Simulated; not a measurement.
**InCo: what a guessed cell relaxes into**

The task: take a trial cell of InCo to zero force and stress.

Program: an electronic-structure code. Level of theory: DFT PBE, scalar-relativistic, plane waves, PAW. These are calculated values, not measurements.

### Step 1. The system as given

It takes space group Fm-3m (No. 225, cubic). Conventional cell: a = 5.495 Å, b = 5.495 Å, c = 5.495 Å, α = 90.00°, β = 90.00°, γ = 90.00°. In (site symmetry m-3m) has 6 Co at 2.75 Å in its first shell of neighbours. Co (site symmetry m-3m) has 6 In at 2.75 Å in its first shell of neighbours.

Structure file:

```xyz
2
Lattice="0.0000 2.7476 2.7476 2.7476 0.0000 2.7476 2.7476 2.7476 0.0000" Properties=species:S:1:pos:R:3 pbc="T T T"
In    0.0000    0.0000    0.0000
Co    2.7476    2.7476    2.7476
```

A structure generator made this guess: species swapped into a database cell of SmTe (Fm-3m, No. 225), with In on the Sm sites and Co on the Te sites. The dimensions are guesses.

### Step 2. Probe: one point on a coarse mesh

File input.yaml:

```yaml
crystal:
  lattice:
    - [0.0, 2.74756792, 2.74756792]
    - [2.74756792, 0.0, 2.74756792]
    - [2.74756792, 2.74756792, 0.0]
  atoms:
    - { symbol: In, position: [0.0, 0.0, 0.0] }
    - { symbol: Co, position: [0.5, 0.5, 0.5], spin: 3.0 }
basis:
  ecutwfc: 420
kpoints:
  mp_grid: { grid: [6, 6, 6] }
hamiltonian:
  xc: pbe
scf:
  occupations: { method: gaussian, width: 0.1 }
  lower_state_search: "off"
output:
  forces: true
  stress: true
  eigenvalues: true
  populations: true
magnetization:
  spin_polarized: true
```

On the command line:

```sh
$ dft run input.yaml --threads 1 --pin off --max-ram 2560MiB --backend cpu --events-out ev --progress --plain --runs-dir out
```

What it wrote (excerpt; [...] marks lines left out):

```text
[...]
SCF converged after 13 iterations
Magnetization: 1.3004 μB (15.6502 up, 14.3498 down)
Absolute magnetization: 1.4796 μB (∫|ρ↑−ρ↓|, with the PAW one-centre terms)
Spin contamination: 0.0461 ħ² per cell (⟨S²⟩ above its minimum at these occupations)
Per-site moments (μB) at R_I (Å): [(-0.025603767619818547, 1.1333717669999999), (1.3583430813300352, 1.1333717669999999)]
Free energy (F): -10722.616223 eV
[...]
E sigma→0 (E₀):  -10722.600908 eV
Entropy (-TS):   -0.030630 eV (-15.315 meV/atom)
Fermi energy:    10.576318 eV
[...]
--- Forces (eV/Å), atoms counted from 1 ---
  atom   1  In    -0.00000000     0.00000000     0.00000000
  atom   2  Co     0.00000000    -0.00000000     0.00000000
[...]
--- Stress (GPa, compression-positive) ---
       -7.950213       0.000000       0.000000
       -0.000000      -7.950213       0.000000
        0.000000       0.000000      -7.950213
  P = ⅓ Tr σ = -7.9502 GPa (-79.502 kbar)
--- Band table (eV; the first three rows and the last of 32) ---
  k-point 0 ↑: bands = ["-84.4704", "-47.7911", "-47.7911", "-47.7911", "-3.5473", "-3.5473", "-3.4927", "-3.4927", "-3.4927", "2.1249", "8.8915", "8.8915", "8.8915", "9.2399", "9.2399", "15.9439", "15.9439", "15.9439", "20.1333", "20.7802", "21.3363"]
[...]
--- Löwdin populations: 2 sites ---
  site symbol       q [e]    m [muB]
     0     In     13.4285    -0.0809
     1     Co     16.4722     1.3922
  spilling = 0.003310 (of n_electrons = 30.000000)
```

Wall time 6.4 s (1 thread of Intel Xeon at 2.50GHz (Skylake/Cascade Lake), shared host); peak memory 0.34 GiB.

Site by site:

```csv
atom,moment in the atom's sphere (μB),Löwdin electrons
In1,-0.03,13.43
Co2,1.36,16.47
```

From the probe: pressure -8.0 GPa, largest force 0.00 eV/Å, gap on this mesh none (metal). A guess like this is first relaxed loosely on the coarse mesh.

### Step 3. A loose first relaxation

Changes to input.yaml since step 2:

```diff
@@ -24 +24,6 @@
   spin_polarized: true
+relax:
+  adjacent_minimum: "off"
+  f_tol: 0.04
+  max_steps: 70
+  cell: { stress_tol: 0.4 }
```

On the command line:

```sh
$ dft run input.yaml --threads 1 --pin off --max-ram 2560MiB --backend cpu --events-out ev --progress --plain --runs-dir out
```

What it wrote:

```text
Warning: RAYON_NUM_THREADS=1 ignored (pool sized by the plan → 1); use --threads N
Engine: dft, x86_64-unknown-linux-gnu
Pseudopotentials: kind: paw
Pseudopotential: In, paw, valence charge 13, recommended cutoff 420 eV (normal), In.paw
Pseudopotential: Co, paw, valence charge 17, recommended cutoff 420 eV (normal), Co.paw
Functional definition: PBE
  parameter kappa = 0.804
  parameter beta = 0.06672455060314922
  exchange = pbe_x(kappa = kappa, mu = beta*pi^2/3)
  correlation = pbe_c(beta = beta)
Crystal: 2 atoms, lattice volume = 41.483 Å³
Basis set: ecut = 420 eV, 869 PW (Γ), exchange–correlation on 54×54×54 points (8 copies of the dense FFT grid, shifted against one another)
Bands: 21, of which v1, the nominal top of the filled ones, is band 15 counted from 1 (14 counted from 0)
Symmetry: 48 space group operations
Space group: Fm-3m (ITA 225), of the structure as read, at distance tolerance 3.5e-5 Å
Magnetic group: BNS 225.116 (UNI 1618), of the structure as read, at distance tolerance 3.5e-5 Å
k-points: 16 of 216
Non-local potential: In, projectors of the file, l = 0: 2, l = 1: 2, l = 2: 2, l = 3: 2
Non-local potential: Co, projectors of the file, l = 0: 3, l = 1: 2, l = 2: 3, l = 3: 1
PAW form: soft (Blöchl's): semilocal exchange-correlation on the pseudo side does not see the compensation charge
PAW one-centre angular grid: In, 590 points (default); XC on 64 Gauss nodes
PAW one-centre angular grid: Co, 590 points (default); XC on 64 Gauss nodes
Initial density: superposition of atomic densities (chi_scale 0.1, normalization cell)
Starting moments: Σ|m| = 3 μB on 1 of 2 sites
Initial wavefunctions: pseudopotential atomic-orbital guess
Functional: x = pbe(κ = 0.804, μ = 0.2195149727645171), c = pbe(β = 0.06672455060314922)
SCF iter   1: F=—  HF=-10723.546236 eV  |F-HF|=—  |Δ(HF+E_count)|=         —  Δρ=2.20e-1 (↑3.89e-2 ↓2.20e-1)  dr2=1.34e1  dr2_m=6.01e0  M=0.944 μB ∫|m|=1.227 μB  β_m=0.30  ethr=3.10e-3  ⟨swp⟩=5.6  Hψ=2771  notcnv=0
preconditioner: auto → Kerker (q_TF=auto, 2.585 Å⁻¹)  [metal: Δε(μ)=0.062 eV  Ē_g=13.131 eV  σ=0.100 eV  W_gap=0.34  n_scr=14 (ndim 8)  ℏωp=27.0 eV  f_vac=0.000  D(μ)=4.31/eV (n_scr^D=58)]
spin=Collinear: Kerker preconditioning applied to the charge; magnetization (m = ρ↑ − ρ↓) channel mixes plain (no charge-response kernel on spin).
SCF iter   2: F=—  HF=-10722.799537 eV  |F-HF|=—  |Δ(HF+E_count)|=   7.47e-1  Δρ=1.10e-1 (↑1.10e-1 ↓3.22e-2)  dr2=4.19e0  dr2_m=6.69e-1  M=2.182 μB ∫|m|=2.506 μB  β_m=0.30  ethr=3.10e-3  ⟨swp⟩=3.0  Hψ=1682  notcnv=0  defer=42
SCF iter   3: F=—  HF=-10722.355189 eV  |F-HF|=—  |Δ(HF+E_count)|=   4.44e-1  Δρ=8.76e-2 (↑7.55e-2 ↓8.76e-2)  dr2=4.18e-1  dr2_m=2.49e0  M=1.511 μB ∫|m|=1.930 μB  β_m=0.30  ethr=3.10e-3  ⟨swp⟩=2.1  Hψ=1237  notcnv=0  defer=35
Mixer restart at iter 3: flushing history
spin-set hold released at iteration 3 (the charge has settled, or the pull on large starting moments outlasts its swing): the magnetisation degrees of freedom join the quasi-Newton model from the next iteration; the mixer history was flushed
SCF iter   4: F=—  HF=-10722.459512 eV  |F-HF|=—  |Δ(HF+E_count)|=   1.04e-1  Δρ=6.26e-2 (↑6.26e-2 ↓5.79e-2)  dr2=1.47e-1  dr2_m=1.35e0  M=1.495 μB ∫|m|=1.901 μB  β_m=0.65  ethr=1.39e-3  ⟨swp⟩=1.8  Hψ=900  notcnv=0  defer=37
SCF iter   5: F=—  HF=-10722.863392 eV  |F-HF|=—  |Δ(HF+E_count)|=   4.04e-1  Δρ=8.28e-2 (↑1.43e-2 ↓8.28e-2)  dr2=2.74e0  dr2_m=4.79e-1  M=1.017 μB ∫|m|=1.345 μB  β_m=0.46  ethr=4.88e-4  ⟨swp⟩=2.4  Hψ=1334  notcnv=0  defer=37
SCF iter   6: F=—  HF=-10722.623042 eV  |F-HF|=—  |Δ(HF+E_count)|=   2.40e-1  Δρ=1.38e-2 (↑1.15e-2 ↓1.38e-2)  dr2=1.72e-1  dr2_m=2.82e-3  M=1.347 μB ∫|m|=1.600 μB  β_m=0.73  ethr=4.88e-4  ⟨swp⟩=2.7  Hψ=1479  notcnv=0  defer=38
SCF iter   7: F=—  HF=-10722.621754 eV  |F-HF|=—  |Δ(HF+E_count)|=   1.29e-3  Δρ=1.04e-2 (↑6.40e-3 ↓1.04e-2)  dr2=7.96e-2  dr2_m=2.50e-3  M=1.335 μB ∫|m|=1.549 μB  β_m=0.83  ethr=4.88e-4  ⟨swp⟩=1.4  Hψ=874  notcnv=0  defer=38
SCF iter   8: F=—  HF=-10722.616050 eV  |F-HF|=—  |Δ(HF+E_count)|=   5.70e-3  Δρ=6.93e-4 (↑2.90e-4 ↓6.93e-4)  dr2=1.41e-4  dr2_m=5.66e-5  M=1.296 μB ∫|m|=1.484 μB  β_m=0.91  ethr=2.65e-4  ⟨swp⟩=1.6  Hψ=722  notcnv=0  defer=38
SCF iter   9: F=—  HF=-10722.616271 eV  |F-HF|=—  |Δ(HF+E_count)|=   2.22e-4  Δρ=1.30e-3 (↑3.14e-4 ↓1.30e-3)  dr2=8.06e-4  dr2_m=9.70e-5  M=1.294 μB ∫|m|=1.476 μB  β_m=0.91  ethr=4.71e-7  ⟨swp⟩=2.0  Hψ=1141  notcnv=0  defer=37
SCF iter  10: F=—  HF=-10722.616233 eV  |F-HF|=—  |Δ(HF+E_count)|=   3.82e-5  Δρ=2.56e-4 (↑1.55e-4 ↓2.56e-4)  dr2=4.83e-5  dr2_m=1.60e-6  M=1.302 μB ∫|m|=1.479 μB  β_m=0.96  ethr=4.71e-7  ⟨swp⟩=2.2  Hψ=868  notcnv=0  defer=37
SCF iter  11: F=—  HF=-10722.616224 eV  |F-HF|=—  |Δ(HF+E_count)|=   9.57e-6  Δρ=1.03e-4 (↑6.86e-5 ↓1.03e-4)  dr2=8.81e-6  dr2_m=1.55e-7  M=1.301 μB ∫|m|=1.478 μB  β_m=0.98  ethr=1.61e-7  ⟨swp⟩=1.0  Hψ=633  notcnv=0  defer=37
SCF iter  12: F=—  HF=-10722.616223 eV  |F-HF|=—  |Δ(HF+E_count)|=   5.41e-7  Δρ=1.44e-5 (↑1.44e-5 ↓7.20e-6)  dr2=1.51e-7  dr2_m=5.45e-9  M=1.301 μB ∫|m|=1.478 μB  β_m=0.99  ethr=2.94e-8  ⟨swp⟩=1.0  Hψ=633  notcnv=0  defer=37
iter 13 did not close the SCF: its close was put off until two iterations running show no level that it waits for move by more than its bar (scf_convergence_deferred on its scf_iter line)
SCF iter  13: F=-10722.616223 eV  HF=-10722.616223 eV  |F-HF|=3.68e-9  |Δ(HF+E_count)|=   1.64e-9  Δρ=3.72e-6 (↑3.72e-6 ↓8.19e-7)  dr2=6.27e-9  dr2_m=1.01e-9  M=1.300 μB ∫|m|=1.477 μB  β_m=0.99  ethr=3.33e-10  ⟨swp⟩=8.7  Hψ=2476  notcnv=0
iter 14 did not close the SCF: its close was put off until two iterations running show no level that it waits for move by more than its bar (scf_convergence_deferred on its scf_iter line)
SCF iter  14: F=-10722.616223 eV  HF=-10722.616223 eV  |F-HF|=1.09e-11  |Δ(HF+E_count)|=  6.29e-10  Δρ=6.12e-7 (↑3.67e-7 ↓6.12e-7)  dr2=3.58e-11  dr2_m=8.46e-11  M=1.300 μB ∫|m|=1.477 μB  β_m=1.00  ethr=2.09e-11  ⟨swp⟩=1.6  Hψ=1512  notcnv=0
SCF iter  15: F=-10722.616223 eV  HF=-10722.616223 eV  |F-HF|=9.09e-12  |Δ(HF+E_count)|=  3.82e-11  Δρ=1.37e-7 (↑1.12e-7 ↓1.37e-7)  dr2=1.82e-11  dr2_m=3.92e-13  M=1.300 μB ∫|m|=1.477 μB  ethr=1.00e-12  ⟨swp⟩=1.0  Hψ=1516  notcnv=0
SCF 1 converged in 15 iterations: F = -10722.616223 eV  dr2 = 1.82e-11
relax step   1: F+E_penalty+E_count = -10722.61622303 eV  Δ(F+E_penalty+E_count) = +0.000e0 eV  max|allowed force component| = 1.564e-28 eV/Å  Δτ_max = 0.0000 Å  P = -7.950 GPa  Ω = 41.483 Å³  (15 SCF iters, dr2 threshold 1.00e-7 eV, accepted)
[... 22 lines left out ...]
relax step   2: F+E_penalty+E_count = -10722.82726678 eV  Δ(F+E_penalty+E_count) = -2.110e-1 eV  max|allowed force component| = 8.040e-29 eV/Å  Δτ_max = 0.0000 Å  P = -1.230 GPa  Ω = 35.707 Å³  energy of the carried Pulay correction = +2.735e-3 eV  (13 SCF iters, dr2 threshold 2.00e-7 eV, accepted)
[... 13 lines left out ...]
relax step   3: F+E_penalty+E_count = -10722.82802594 eV  Δ(F+E_penalty+E_count) = -7.592e-4 eV  max|allowed force component| = 4.677e-29 eV/Å  Δτ_max = 0.0000 Å  P = +1.180 GPa  Ω = 34.822 Å³  energy of the carried Pulay correction = +3.191e-3 eV  (8 SCF iters, dr2 threshold 2.00e-7 eV, accepted)
[... 14 lines left out ...]
relax step   4: F+E_penalty+E_count = -10722.82933309 eV  Δ(F+E_penalty+E_count) = -1.307e-3 eV  max|allowed force component| = 6.314e-29 eV/Å  Δτ_max = 0.0000 Å  P = +0.029 GPa  Ω = 35.229 Å³  energy of the carried Pulay correction = +2.980e-3 eV  (8 SCF iters, dr2 threshold 2.00e-7 eV, accepted)
[... 12 lines left out ...]
relax step   5: F+E_penalty+E_count = -10722.82620077 eV  Δ(F+E_penalty+E_count) = +3.132e-3 eV  max|allowed force component| = 4.855e-29 eV/Å  Δτ_max = 0.0000 Å  P = +0.036 GPa  Ω = 35.229 Å³  stress off target by 3.62e-2 GPa  SCF on the basis re-selected at this cell (its energy is not comparable with the rows above)  (7 SCF iters)
basis re-selected at this cell: Δ(F+E_penalty+E_count) = +3.132e-3 eV, ΔP = +0.008 GPa vs the last step (what re-selecting the basis moved, of the pressure what is left beyond the Pulay correction that the steps carried, after the strain that the cell walked since its last selection, with what the two solves' SCF thresholds leave and, on support functions, any second-order correction that the steps lacked; it is no measure of the basis error at this ecutwfc). The dense FFT grid was sized anew with the basis: this SCF ran on 25×25×25 points, the steps before it on 27×27×27, so part of this shift can come from that change (see relax.cell in the input reference). This SCF's stress stands 3.62e-2 GPa from its target on what of the cell is left free (relax.cell.stress_tol is 4.00e-1 GPa) and its largest allowed force component is 4.85e-29 eV/Å (relax.f_tol is 4.00e-2 eV/Å): within both
SCF converged after 7 iterations
Magnetization: 0.4818 μB (15.2409 up, 14.7591 down)
Absolute magnetization: 0.6068 μB (∫|ρ↑−ρ↓|, with the PAW one-centre terms)
Spin contamination: 0.0117 ħ² per cell (⟨S²⟩ above its minimum at these occupations)
Per-site moments (μB) at R_I (Å): [(-0.01871152125015716, 1.073277491799208), (0.535493311479801, 1.073277491799208)]
Free energy (F): -10722.826201 eV
Harris-Foulkes:  -10722.826201 eV  (|F-HF|=5.09e-11)
Internal energy: -10722.816484 eV  (E = F + TS)
E sigma→0 (E₀):  -10722.821342 eV
Entropy (-TS):   -0.009717 eV (-4.859 meV/atom)
Fermi energy:    12.989405 eV
--- Per-component energies (eV) ---
  E_band       = -307.429701
  E_kinetic    = 698.193002
  E_local      = -4532.161564  (includes V_loc(G=0)·N_el)
  E_nonlocal   = 831.922860
  E_hartree    = 1901.089596
  E_xc         = -373.260015
  E_vxc        = -303.066908  (∫ρ·V_xc dr)
  E_paw        = -5676.853300  (= ΣΔE_a)
  E_vpaw       = -804.496352  (= ΣTr[D̂ρ^β])
  E_aug_tail   = 0.000100  (compensation charges beyond the density's cutoff)
  E_ewald      = -3571.747162
  E_smearing   = -0.009717  (= −TS)
  E_closure    = -0.000000  (closes the sum)
  Σ components = -10722.826201   (vs F -10722.826201, Δ=0.00e0)
--- Forces (eV/Å), atoms counted from 1 ---
  atom   1  In    -0.00000000     0.00000000     0.00000000
  atom   2  Co     0.00000000    -0.00000000    -0.00000000
  max |Σ_I F_I| component: 9.64e-29 eV/Å
--- Stress (GPa, compression-positive) ---
        0.036158       0.000000       0.000000
        0.000000       0.036158       0.000000
        0.000000       0.000000       0.036158
  P = ⅓ Tr σ = 0.0362 GPa (0.362 kbar)
--- Band table (eV; the first three rows and the last of 32) ---
  k-point 0 ↑: bands = ["-81.2548", "-44.6011", "-44.6011", "-44.6011", "-1.2042", "-1.2042", "-1.1292", "-1.1292", "-1.1292", "3.7036", "11.9090", "11.9090", "11.9090", "12.2747", "12.2747", "19.3975", "19.3975", "19.3975", "22.8126", "25.0967", "25.0967"]
  k-point 1 ↑: bands = ["-81.2547", "-44.6018", "-44.6013", "-44.6013", "-1.1962", "-1.1962", "-1.1267", "-1.0960", "-1.0960", "4.2038", "11.7128", "11.8740", "11.8740", "12.1301", "12.1301", "16.6571", "19.5302", "19.5302", "22.4256", "24.4832", "24.4832"]
  k-point 2 ↑: bands = ["-81.2547", "-44.6034", "-44.6017", "-44.6017", "-1.1918", "-1.1918", "-1.1262", "-1.0164", "-1.0164", "5.6941", "10.7066", "11.5161", "11.5161", "12.1699", "12.1699", "13.4404", "19.9650", "19.9650", "22.2028", "22.4307", "22.4307"]
  k-point 15 ↓: bands = ["-80.6649", "-44.0255", "-44.0247", "-44.0246", "-1.2922", "-1.1719", "-1.1324", "-1.0126", "-0.9311", "8.4902", "10.5255", "11.4665", "11.7670", "12.9707", "13.2008", "13.7682", "13.9401", "14.3379", "21.5535", "22.7179", "26.9872"]
--- Relaxed structure (4 steps of the walk, 4 accepted, 1 SCFs on fresh bases) ---
  F+E_penalty+E_count = -10722.82620077 eV   max|allowed force component| = 4.855e-29 eV/Å   (the final SCF, on the basis selected at the relaxed cell)
  cell:  # Å, volume = 35.2285 Å³
    - [-4.585834807951506e-34, 2.601884828604141, 2.601884828604141]
    - [2.601884828604141, -1.5286116315232037e-34, 2.601884828604141]
    - [2.601884828604141, 2.601884828604141, -6.1144464394747095e-34]
  atoms:
    - { symbol: In, position: [-1.3873128742195917e-35, 1.3873128742195917e-35, 2.2635104790047083e-35] }
    - { symbol: Co, position: [0.5, 0.5, 0.5] }
--- Löwdin populations: 2 sites ---
  site symbol       q [e]    m [muB]
     0     In     13.3266    -0.0670
     1     Co     16.5692     0.5553
  spilling = 0.003473 (of n_electrons = 30.000000)
```

Wall time 24 s (1 thread of Intel Xeon at 2.50GHz (Skylake/Cascade Lake), shared host); peak memory 0.36 GiB.

Relaxation path:

```
step  energy from step 1 (eV/cell)  largest force component (eV/Å)  pressure (GPa)  volume (Å³)
   1                        0.0000                          0.0000           -7.95        41.48
   2                       -0.2110                          0.0000           -1.23        35.71
   3                       -0.2118                          0.0000            1.18        34.82
   4                       -0.2131                          0.0000            0.03        35.23
   5                       -0.2100                          0.0000            0.04        35.23
```

Step 1 is the start. Step 5 repeats the geometry before it on a plane-wave basis chosen anew for that cell, so its energy need not be comparable with the rows above.

Lengths and angles in the start's conventional setting:

|  | before | after | change |
| --- | --- | --- | --- |
| a (Å) | 5.495 | 5.204 | -5.3 % |
| b (Å) | 5.495 | 5.204 | -5.3 % |
| c (Å) | 5.495 | 5.204 | -5.3 % |
| volume (Å³/atom) | 20.74 | 17.61 | -15.1 % |
| shortest distance (Å) | 2.748 | 2.602 | -5.3 % |
| space group (0.01 Å) | Fm-3m | Fm-3m | same |

Forces and stress were held to the start's 48 operations: a distortion of lower symmetry was not tested.

By site:

```csv
atom,moment in the atom's sphere (μB),Löwdin electrons
In1,-0.02,13.33
Co2,0.54,16.57
```

[end of part 1 of 2]
